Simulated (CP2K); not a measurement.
**C2H4BCl (SMILES C=CBCl): levels of theory compared**

We compute a comparison of 3 runs (B3LYP/6-31G*, PBE0/TZV2P-MOLOPT-PBE0-GTH, revPBE-D3(BJ)/TZV2P-MOLOPT-PBE-GTH) of C2H4BCl. 

Program for the calculation: CP2K 2026.2.

2 further runs of the same task are left out: 1 that didn't finish, 1 set aside as unsound or not needed. Runs told in other sessions of the task aren't counted.

## 1. The structure to begin with

C2H4BCl has 8 atoms, charge 0, and is taken as a singlet. As SMILES, `C=CBCl`. The shape is that of a PBE0-D4/def2-TZVP optimisation. This is one conformer, not always the lowest.

Bond lengths: C1–C2 1.337 Å, C2–B3 1.531 Å, B3–Cl4 1.750 Å, C1–H5 1.086 Å, C1–H6 1.086 Å, C2–H7 1.088 Å, B3–H8 1.194 Å. Angles: C1–C2–B3 119.9°, C2–B3–Cl4 121.0°, C1–C2–H7 118.9°, B3–C2–H7 121.2°, C2–C1–H5 120.8°, C2–C1–H6 122.7°, C2–B3–H8 121.9°, Cl4–B3–H8 117.1°, H5–C1–H6 116.4°.

## 2. A single-point energy at B3LYP/6-31G(d) (spherical functions) (run 1)

Contents of gas.inp:

```
&FORCE_EVAL
 METHOD QUICKSTEP
 &DFT
  BASIS_SET_FILE_NAME ./6_31gs.basis
  POTENTIAL_FILE_NAME POTENTIAL
  &QS
   METHOD GAPW
   EPS_DEFAULT 1.0E-10
  &END
  ! real-space grids
  &MGRID
   CUTOFF 280
   REL_CUTOFF 50
   NGRIDS 4
  &END
  &POISSON
   PERIODIC NONE
   POISSON_SOLVER WAVELET
  &END
  &SCF
   SCF_GUESS ATOMIC
   EPS_SCF 1.0E-06
   MAX_SCF 30
   &OT
    MINIMIZER DIIS
    PRECONDITIONER FULL_ALL
   &END
   &OUTER_SCF
    EPS_SCF 1.0E-06
    MAX_SCF 5
   &END
  &END
  &XC
   &XC_FUNCTIONAL
    &HYB_GGA_XC_B3LYP
    &END
   &END
   ! exact exchange
   &HF
    FRACTION 0.2
    &SCREENING
     EPS_SCHWARZ 1.0E-10
    &END
    &MEMORY
     MAX_MEMORY 1050
    &END
   &END
  &END
  ! extra output
  &PRINT
   &MOMENTS
    PERIODIC F
    REFERENCE COM
    MAX_MOMENT 1
   &END
   &MO_CUBES
    NLUMO 3
    NHOMO -1
    WRITE_CUBE F
   &END
   &LOWDIN ON
   &END
   &HIRSHFELD OFF
   &END
  &END
 &END
 ! atoms, cell and kinds
 &SUBSYS
  &CELL
   ABC 14.7 14.7 14.7
   PERIODIC NONE
  &END
  &COORD
   C      0.357400     1.219900    -0.260000
   C      0.353800     0.057700     0.401100
   B     -0.528600    -1.094400    -0.086400
   Cl    -0.555100    -2.627600     0.756600
   H     -0.259700     1.360400    -1.142800
   H      0.965100     2.067000     0.044900
   H      0.984000    -0.048700     1.281300
   H     -1.225000    -0.991500    -1.050400
  &END
  &TOPOLOGY
   &CENTER_COORDINATES
   &END
  &END
  &KIND C
   BASIS_SET 6-31Gs
   POTENTIAL ALL
   LEBEDEV_GRID 194
   RADIAL_GRID 100
  &END
  &KIND B
   BASIS_SET 6-31Gs
   POTENTIAL ALL
   LEBEDEV_GRID 194
   RADIAL_GRID 100
  &END
  &KIND Cl
   BASIS_SET 6-31Gs
   POTENTIAL ALL
   LEBEDEV_GRID 194
   RADIAL_GRID 100
  &END
  &KIND H
   BASIS_SET 6-31Gs
   POTENTIAL ALL
   LEBEDEV_GRID 194
   RADIAL_GRID 100
  &END
 &END
&END
&GLOBAL
 PROJECT gas
 RUN_TYPE ENERGY
 PRINT_LEVEL MEDIUM
&END
```

The run is started by

```console
$ OMP_NUM_THREADS=1 cp2k.psmp gas.inp > gas.out
```

Standard output:

```text
CP2K| version string:                                       CP2K version 2026.2
[...]
 GLOBAL| Method name                                                        CP2K
[...]
 GLOBAL| Run type                                                         ENERGY
[...]
 DFT| Spin restricted Kohn-Sham (RKS) calculation                            RKS
 DFT| Multiplicity                                                             1
[...]
 DFT| Charge                                                                   0
[...]
 FUNCTIONAL| HYB_GGA_XC_B3LYP:
[...]
 QS| Method:                                                                GAPW
[...]
 QS| Density cutoff [a.u.]:                                                140.0
[...]
 QS| Relative density cutoff [a.u.]:                                        25.0
[...]
                             - Atoms:                                          8
[...]
                             - Spherical basis functions:                     68
[...]
 Number of electrons:                                                         38
[...]
     1 OT DIIS     0.15E+00    7.0     0.55661968      -514.3250806899 -5.14E+02
[...]
     8 OT DIIS     0.15E+00    3.3     0.00000073      -563.6798992884 -1.16E-09
  *** SCF run converged in     8 steps ***
[...]
  Overlap energy of the core charge distribution:               0.00001526948149
  Self energy of the core charge distribution:               -278.96215327909619
  Core Hamiltonian energy:                                   -284.67329474412099
  Hartree energy:                                              79.83806317847575
  Exchange-correlation energy:                                 -8.13875731525645
  Hartree-Fock Exchange energy:                                -8.64942056408458
[...]
                     Mulliken Population Analysis
 #  Atom  Element  Kind  Atomic population                           Net charge
       1     C        1          6.306994                             -0.306994
       2     C        1          6.110419                             -0.110419
       3     B        2          4.905733                              0.094267
       4     Cl       3         17.139824                             -0.139824
       5     H        4          0.836671                              0.163329
       6     H        4          0.843934                              0.156066
       7     H        4          0.858229                              0.141771
       8     H        4          0.998196                              0.001804
 # Total charge                             38.000000                 -0.000000
[...]
  Dipole moment [Debye]
    X=  0.6236189E+00 Y=  0.2052235E+01 Z= -0.3643162E+00  Total=      2.1756134
[...]
 HOMO - LUMO gap [eV] :    6.060556
 ENERGY| Total FORCE_EVAL ( QS ) energy [hartree]           -563.679899288444062
[...]
```

Wall time 2.2 min (1 thread of Arm Neoverse V1, shared host); peak memory 1.3 GiB.

## 3. A single-point energy at PBE0/TZV2P-MOLOPT-PBE0-GTH (core potential) (run 2)

Contents of molecule.xyz:

```xyz
8

C      0.357400     1.219900    -0.260000
C      0.353800     0.057700     0.401100
B     -0.528600    -1.094400    -0.086400
Cl    -0.555100    -2.627600     0.756600
H     -0.259700     1.360400    -1.142800
H      0.965100     2.067000     0.044900
H      0.984000    -0.048700     1.281300
H     -1.225000    -0.991500    -1.050400
```

Contents of run.inp:

```
&FORCE_EVAL
  METHOD QUICKSTEP
  &DFT
    BASIS_SET_FILE_NAME BASIS_MOLOPT_UZH
    BASIS_SET_FILE_NAME BASIS_ADMM_UZH
    POTENTIAL_FILE_NAME POTENTIAL_UZH
    CHARGE 0
    MULTIPLICITY 1
    ! Quickstep
    &QS
      METHOD GPW
      EPS_DEFAULT 1.0E-10
    &END QS
    ! real-space grids
    &MGRID
      CUTOFF 400
      REL_CUTOFF 50
      NGRIDS 4
    &END MGRID
    &POISSON
      PERIODIC NONE
      POISSON_SOLVER WAVELET
    &END POISSON
    ! self-consistent field
    &SCF
      SCF_GUESS ATOMIC
      EPS_SCF 1.0E-06
      MAX_SCF 80
      ADDED_MOS 5
      &DIAGONALIZATION
        ALGORITHM STANDARD
      &END DIAGONALIZATION
      &MIXING
        METHOD DIRECT_P_MIXING
        ALPHA 0.4
      &END MIXING
    &END SCF
    &XC
      &XC_FUNCTIONAL
        &PBE
          SCALE_X 0.75
          SCALE_C 1.0
        &END PBE
      &END XC_FUNCTIONAL
      ! exact exchange
      &HF
        FRACTION 0.25
        &SCREENING
          EPS_SCHWARZ 1.0E-09
          SCREEN_ON_INITIAL_P F
        &END SCREENING
        &INTERACTION_POTENTIAL
          POTENTIAL_TYPE COULOMB
        &END INTERACTION_POTENTIAL
        &MEMORY
          MAX_MEMORY 1050
        &END MEMORY
      &END HF
    &END XC
    &AUXILIARY_DENSITY_MATRIX_METHOD
      ADMM_TYPE ADMMS
      EXCH_CORRECTION_FUNC PBEX
    &END AUXILIARY_DENSITY_MATRIX_METHOD
    &PRINT
      &MOMENTS
        PERIODIC F
        REFERENCE COM
        MAX_MOMENT 1
      &END MOMENTS
      &MO ON
        ENERGIES T
        OCCUPATION_NUMBERS T
        NDIGITS 6
        &EACH
          QS_SCF 0
        &END EACH
        ADD_LAST NUMERIC
      &END MO
      &HIRSHFELD OFF
      &END HIRSHFELD
    &END PRINT
  &END DFT
  &SUBSYS
    ! vacuum box
    &CELL
      ABC [angstrom] 14.7 14.7 14.7
      PERIODIC NONE
    &END CELL
    &TOPOLOGY
      COORD_FILE_NAME molecule.xyz
      COORD_FILE_FORMAT XYZ
      &CENTER_COORDINATES
      &END CENTER_COORDINATES
    &END TOPOLOGY
    &KIND C
      BASIS_SET ORB TZV2P-MOLOPT-PBE0-GTH-q4
      BASIS_SET AUX_FIT admm-tzp-q4
      POTENTIAL GTH-PBE0-q4
    &END KIND
    &KIND B
      BASIS_SET ORB TZV2P-MOLOPT-PBE0-GTH-q3
      BASIS_SET AUX_FIT admm-tzp-q3
      POTENTIAL GTH-PBE0-q3
    &END KIND
    &KIND Cl
      BASIS_SET ORB TZV2P-MOLOPT-PBE0-GTH-q7
      BASIS_SET AUX_FIT admm-tzp-q7
      POTENTIAL GTH-PBE0-q7
    &END KIND
    &KIND H
      BASIS_SET ORB TZV2P-MOLOPT-PBE0-GTH-q1
      BASIS_SET AUX_FIT admm-tzp-q1
      POTENTIAL GTH-PBE0-q1
    &END KIND
  &END SUBSYS
&END FORCE_EVAL

&GLOBAL
  PROJECT_NAME run
  RUN_TYPE ENERGY
  PRINT_LEVEL MEDIUM
&END GLOBAL
```

The run is started by

```console
$ OMP_NUM_THREADS=1 cp2k.psmp -i run.inp > run.out 2>&1
```

Standard output:

```text
CP2K| version string:                                       CP2K version 2026.2
[...]
 GLOBAL| Method name                                                        CP2K
[...]
 GLOBAL| Run type                                                         ENERGY
[...]
 DFT| Spin restricted Kohn-Sham (RKS) calculation                            RKS
 DFT| Multiplicity                                                             1
[...]
 DFT| Charge                                                                   0
[...]
 FUNCTIONAL| PBE:
 QS| Method:                                                                 GPW
[...]
 QS| Density cutoff [a.u.]:                                                200.0
[...]
 QS| Relative density cutoff [a.u.]:                                        25.0
[...]
                             - Atoms:                                          8
[...]
                             - Spherical basis functions:                    172
[...]
 Number of electrons:                                                         22
[...]
     1 P_Mix/Diag. 0.40E+00   11.1     2.67866964       -29.1653886988 -2.92E+01
[...]
    16 DIIS/Diag.  0.70E-06    8.5     0.00000073       -31.5848431819 -2.26E-11
  *** SCF run converged in    16 steps ***
[...]
  Overlap energy of the core charge distribution:               0.00000297387477
  Self energy of the core charge distribution:                -71.96598378858863
  Core Hamiltonian energy:                                     19.94851670581250
  Hartree energy:                                              29.28438248377064
  Exchange-correlation energy:                                 -6.82345412923782
  Hartree-Fock Exchange energy:                                -2.02830742753693
  Total energy:                                               -31.58484318190547
[...]
                     Mulliken Population Analysis
 #  Atom  Element  Kind  Atomic population                           Net charge
       1     C        1          4.058935                             -0.058935
       2     C        1          4.089595                             -0.089595
       3     B        2          2.784455                              0.215545
       4     Cl       3          7.253502                             -0.253502
       5     H        4          0.924138                              0.075862
       6     H        4          0.928105                              0.071895
       7     H        4          0.931950                              0.068050
       8     H        4          1.029320                             -0.029320
 # Total charge                             22.000000                  0.000000
[...]
  Dipole moment [Debye]
    X=  0.5706338E+00 Y=  0.1841346E+01 Z= -0.3124631E+00  Total=      1.9528986
 ENERGY| Total FORCE_EVAL ( QS ) energy [hartree]            -31.584843181905470
[...]
```

It took 2.4 min on 1 thread of Arm Neoverse V1, shared host; peak memory 2.3 GiB.

## 4. A single-point energy at revPBE-D3(BJ)/TZV2P-MOLOPT-PBE-GTH (core potential) (run 3)

Contents of qs.inp:

```
&global
   project qs
   run_type ENERGY
   print_level MEDIUM
&end global

&force_eval
   method Quickstep
   &dft
      basis_set_file_name BASIS_MOLOPT_UZH
      potential_file_name POTENTIAL_UZH
      &qs
         method GPW
         eps_default 1.0E-10
      &end qs
      &mgrid
         cutoff 400
         rel_cutoff 50
         ngrids 4
      &end mgrid
      &poisson
         periodic NONE
         poisson_solver WAVELET
      &end poisson
      &scf
         scf_guess ATOMIC
         eps_scf 1.0E-06
         max_scf 80
         added_mos 10
         &diagonalization
            algorithm STANDARD
         &end diagonalization
         &mixing
            method BROYDEN_MIXING
            alpha 0.3
            nbuffer 8
         &end mixing
      &end scf
      &xc
         &xc_functional
            &pbe
               parametrization REVPBE
            &end pbe
         &end xc_functional
         &vdw_potential
            potential_type PAIR_POTENTIAL
            &pair_potential
               type DFTD3(BJ)
               parameter_file_name dftd3.dat
               reference_functional revPBE
               r_cutoff 15
            &end pair_potential
         &end vdw_potential
      &end xc
      &print
         &moments
            periodic F
            reference COM
            max_moment 1
         &end moments
         &mo ON
            energies T
            occupation_numbers T
            ndigits 6
            &each
               qs_scf 0
            &end each
            add_last NUMERIC
         &end mo
         &hirshfeld OFF
         &end hirshfeld
      &end print
   &end dft
   &subsys
      &cell
         abc 14.7 14.7 14.7
         periodic NONE
      &end cell
      &coord
         UNIT bohr
         C      0.6753881     2.3052769    -0.4913288
         C      0.6685851     0.1090372     0.7579691
         B     -0.9989092    -2.0681163    -0.1632723
         Cl    -1.0489870    -4.9654444     1.4297668
         H     -0.4907619     2.5707834    -2.1595790
         H      1.8237747     3.9060639     0.0848487
         H      1.8594905    -0.0920297     2.4213061
         H     -2.3149145    -1.8736635    -1.9849683
      &end coord
      &topology
         &center_coordinates
         &end center_coordinates
      &end topology
      &kind C
         basis_set TZV2P-MOLOPT-PBE-GTH-q4
         potential GTH-PBE-q4
      &end kind
      &kind B
         basis_set TZV2P-MOLOPT-PBE-GTH-q3
         potential GTH-PBE-q3
      &end kind
      &kind Cl
         basis_set TZV2P-MOLOPT-PBE-GTH-q7
         potential GTH-PBE-q7
      &end kind
      &kind H
         basis_set TZV2P-MOLOPT-PBE-GTH-q1
         potential GTH-PBE-q1
      &end kind
   &end subsys
&end force_eval
```

The run is started by

```console
$ OMP_NUM_THREADS=1 cp2k.psmp -i qs.inp > qs.out 2>&1
```

Standard output:

```text
CP2K| version string:                                       CP2K version 2026.2
[...]
 GLOBAL| Method name                                                        CP2K
[...]
 GLOBAL| Run type                                                         ENERGY
[...]
 DFT| Spin restricted Kohn-Sham (RKS) calculation                            RKS
 DFT| Multiplicity                                                             1
[...]
 DFT| Charge                                                                   0
[...]
 FUNCTIONAL| PBE:
[...]
 QS| Method:                                                                 GPW
[...]
 QS| Density cutoff [a.u.]:                                                200.0
[...]
 QS| Relative density cutoff [a.u.]:                                        25.0
[...]
                             - Atoms:                                          8
[...]
                             - Spherical basis functions:                    172
[...]
 Number of electrons:                                                         22
[...]
     1 NoMix/Diag. 0.30E+00    6.2     1.07399143       -31.1730866866 -3.12E+01
[...]
    25 Broy./Diag. 0.30E+00    6.4     0.00000069       -31.6266237322 -2.22E-06
  *** SCF run converged in    25 steps ***
[...]
  Overlap energy of the core charge distribution:               0.00000394462285
  Self energy of the core charge distribution:                -72.04472505480125
  Core Hamiltonian energy:                                     20.04791850449241
  Hartree energy:                                              29.28842709697936
  Exchange-correlation energy:                                 -8.90394897150570
  Dispersion energy:                                           -0.01429925203200
  Total energy:                                               -31.62662373224433
[...]
                     Mulliken Population Analysis
 #  Atom  Element  Kind  Atomic population                           Net charge
       1     C        1          3.930709                              0.069291
       2     C        1          3.905598                              0.094402
       3     B        2          2.664067                              0.335933
       4     Cl       3          7.335454                             -0.335454
       5     H        4          1.051491                             -0.051491
       6     H        4          1.014192                             -0.014192
       7     H        4          1.084101                             -0.084101
       8     H        4          1.014387                             -0.014387
 # Total charge                             22.000000                  0.000000
[...]
  Dipole moment [Debye]
    X=  0.5874542E+00 Y=  0.1736460E+01 Z= -0.2306021E+00  Total=      1.8475858
 ENERGY| Total FORCE_EVAL ( QS ) energy [hartree]            -31.626623732244330
[...]
```

Run time: 2.8 min. Hardware: 1 thread of Arm Neoverse V1, shared host; peak memory 3.8 GiB.

## 5. All runs side by side

```
run                                                level  core potential  scheme  energy (Eh)  dipole moment (D)  HOMO energy (eV)  LUMO energy (eV)  wall time
  1                   B3LYP/6-31G* (spherical functions)            none    GAPW  -563.679899               2.18             -8.02             -1.96    2.2 min
  2          PBE0/TZV2P-MOLOPT-PBE0-GTH (core potential)        GTH-PBE0     GPW   -31.584843               1.95             -8.45             -2.05    2.4 min
  3  revPBE-D3(BJ)/TZV2P-MOLOPT-PBE-GTH (core potential)         GTH-PBE     GPW   -31.626624               1.85             -7.02             -2.88    2.8 min
```

## 6. Results

| quantity | value |
| --- | --- |
| run 3: total energy | -31.62662 Eh |
| run 3: dipole moment | 1.85 D |
| run 3: HOMO energy | -7.02 eV |
| run 3: LUMO energy | -2.88 eV |
| run 3: HOMO–LUMO gap | 4.14 eV |
| run 3: dispersion energy | -37.54 kJ/mol |

The dipole moment (its size) runs from 1.85 D (revPBE-D3(BJ)/TZV2P-MOLOPT-PBE-GTH) to 2.18 D (B3LYP/6-31G*). The two ends differ in method and basis and core potential. The HOMO–LUMO gap runs from 4.14 eV (revPBE-D3(BJ)/TZV2P-MOLOPT-PBE-GTH) to 6.40 eV (PBE0/TZV2P-MOLOPT-PBE0-GTH). Totals of different functionals can't be ranked against each other. Some runs of one species differ in core potentials or relativity; totals across that change don't compare. All runs together took 7.4 min, the longest 2.8 min.
